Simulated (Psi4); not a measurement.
**PBE0/def2-SVPD (core potential, sweep point 2) run of InH2Cl (SMILES [H][In]([H])[Cl])**

Aim: the energy change on altering one bond length of InH2Cl at PBE0/def2-SVPD (core potential, sweep point 2), from 2 runs. 

Program for the calculation: Psi4 1.11.

### 1 The structure to begin with

InH2Cl has 4 atoms, charge 0, and is taken as a singlet. SMILES: `[H][In]([H])[Cl]`. Geometry: a GFN2-xTB relaxation, a rough one for these elements and not checked as a minimum.

Bond lengths: In1–Cl4 2.278 Å, In1–H2 1.713 Å, In1–H3 1.713 Å. Angles: H2–In1–Cl4 120.3°, H3–In1–Cl4 120.3°, H2–In1–H3 119.4°.

### 2 The energy at PBE0/def2-SVPD (core potential, sweep point 2)

job.inp

```
memory 1600 mb

molecule system {
  In     0.13267767     0.22270422    -0.00069920
  H      3.36940058     0.19158043     0.02148619
  H     -1.42689440     3.05848394    -0.03754886
  Cl    -2.07518385    -3.47278749     0.01676187
  units bohr
  symmetry c1
}

set puream true
set scf_type pk
set dft_radial_points 99
set dft_spherical_points 590

energy_value = energy('pbe0/def2-SVPD')
```

On the command line:

```sh
psi4 -n 1 job.inp job.out
```

job.out:

```text
[...]
    !!!  WARNING: ECP capability is in beta. Please check occupations closely.  !!!
[...]
  Running in c1 symmetry.
[...]
  Nuclear repulsion =  101.265289695521304
[...]
  Multiplicity = 1
[...]
  Nalpha       = 20
  Nbeta        = 20
[...]
    Number of basis functions: 75
[...]
   @RKS iter   1:  -651.15447259510074   -7.97601e-01   5.62999e-03 ADIIS/DIIS
[...]
   @RKS iter   7:  -651.25956579683680   -2.18872e-08   4.04525e-07 DIIS
[...]
    Orbital Energies [Eh]
    ---------------------
    Doubly Occupied:
       1A   -101.673259     2A     -9.522476     3A     -7.260840
       4A     -7.256228     5A     -7.255112     6A     -4.747055
       7A     -3.148403     8A     -3.139738     9A     -3.135789
      10A     -0.855761    11A     -0.815641    12A     -0.814927
      13A     -0.812168    14A     -0.810395    15A     -0.779466
      16A     -0.461417    17A     -0.357001    18A     -0.349131
      19A     -0.337897    20A     -0.302160
[...]
  @RKS Final Energy:  -651.25956579683680
   => Energetics <=
    Nuclear Repulsion Energy =            101.2652896955213038
    One-Electron Energy =               -1173.0734389027977613
    Two-Electron Energy =                 455.0946847721695576
    DFT Exchange-Correlation Energy =     -34.5461013617297894
    Empirical Dispersion Energy =           0.0000000000000000
    VV10 Nonlocal Energy =                  0.0000000000000000
    Total Energy =                       -651.2595657968367959
[...]
 Multipole Moments:
 ------------------------------------------------------------------------------------
     Multipole            Electronic (a.u.)      Nuclear  (a.u.)        Total (a.u.)
 ------------------------------------------------------------------------------------
 L = 1.  Multiply by 2.5417464519 to convert [e a0] to [Debye]
 Dipole X            :         16.3638595          -15.9692307            0.3946288
 Dipole Y            :         27.3923259          -26.7309687            0.6613572
 Dipole Z            :         -0.1280725            0.1252654           -0.0028071
 Magnitude           :                                                    0.7701513
[...]
```

Run time: 9.9 s. Hardware: 1 thread of Intel Xeon Platinum 8488C (Sapphire Rapids), shared host; peak memory 0.71 GiB.

### 3 The distorted shape at the same level

clh2in.dat

```
memory 1.6 GB

molecule mol {
  In    -0.51466124     0.22892898    -0.00513628
  H      3.36940058     0.19158043     0.02148619
  H     -2.07423331     3.06470870    -0.04198594
  Cl    -2.72252276    -3.46656274     0.01232479
  units bohr
  symmetry c1
}

set globals {
  puream true
  scf_type pk
  dft_radial_points 99
  dft_spherical_points 590
}

e_tot = energy('pbe0/def2-SVPD')
print_variables()
```

On the command line:

```sh
psi4 -n 1 clh2in.dat clh2in.out
```

clh2in.out:

```text
[...]
    !!!  WARNING: ECP capability is in beta. Please check occupations closely.  !!!
[...]
  Running in c1 symmetry.
[...]
  Nuclear repulsion =   99.969581445651016
[...]
  Multiplicity = 1
[...]
  Nalpha       = 20
  Nbeta        = 20
[...]
    Number of basis functions: 75
[...]
   @RKS iter   1:  -651.13525240486990   -7.92828e-01   5.65768e-03 DIIS/ADIIS
[...]
   @RKS iter   8:  -651.24300902539233   -9.28082e-09   1.10333e-07 DIIS
[...]
    Orbital Energies [Eh]
    ---------------------
    Doubly Occupied:
       1A   -101.678864     2A     -9.528037     3A     -7.266487
       4A     -7.261686     5A     -7.260678     6A     -4.753217
       7A     -3.154379     8A     -3.145872     9A     -3.142132
      10A     -0.861256    11A     -0.820899    12A     -0.820699
      13A     -0.816147    14A     -0.813826    15A     -0.784597
      16A     -0.455494    17A     -0.359630    18A     -0.344046
      19A     -0.342504    20A     -0.294363
[...]
  @RKS Final Energy:  -651.24300902539233
   => Energetics <=
    Nuclear Repulsion Energy =             99.9695814456510163
    One-Electron Energy =               -1170.3342901734968109
    Two-Electron Energy =                 453.6301112708785013
    DFT Exchange-Correlation Energy =     -34.5084115684250676
    Empirical Dispersion Energy =           0.0000000000000000
    VV10 Nonlocal Energy =                  0.0000000000000000
    Total Energy =                       -651.2430090253923254
[...]
 Multipole Moments:
 ------------------------------------------------------------------------------------
     Multipole            Electronic (a.u.)      Nuclear  (a.u.)        Total (a.u.)
 ------------------------------------------------------------------------------------
 L = 1.  Multiply by 2.5417464519 to convert [e a0] to [Debye]
 Dipole X            :         15.6089659          -15.4937033            0.1152626
 Dipole Y            :         27.4021870          -26.7355414            0.6666455
 Dipole Z            :         -0.1333086            0.1285248           -0.0047838
 Magnitude           :                                                    0.6765535
[...]
```

It took 11 s on 1 thread of Intel Xeon Platinum 8488C (Sapphire Rapids), shared host; peak memory 0.7 GiB.

### 4 Summary of results

At PBE0/def2-SVPD (core potential, sweep point 2):

```
                                                          quantity          value
                                         first shape: total energy  -651.25957 Eh
                                        first shape: dipole moment         1.96 D
                                          first shape: HOMO energy       -8.22 eV
                                          first shape: LUMO energy       -1.95 eV
                                        first shape: HOMO–LUMO gap        6.27 eV
                                     distorted shape: total energy  -651.24301 Eh
                                    distorted shape: dipole moment         1.72 D
                                      distorted shape: HOMO energy       -8.01 eV
                                      distorted shape: LUMO energy       -2.00 eV
                                    distorted shape: HOMO–LUMO gap        6.01 eV
energy change with the In1–H2 bond stretched from 1.713 to 2.056 Å       0.451 eV
```

**Reading.** With the In1–H2 bond stretched from 1.713 to 2.056 Å the energy rises by 0.45 eV (43.5 kJ/mol). The first shape isn't relaxed at this level, so the change isn't measured from a minimum.
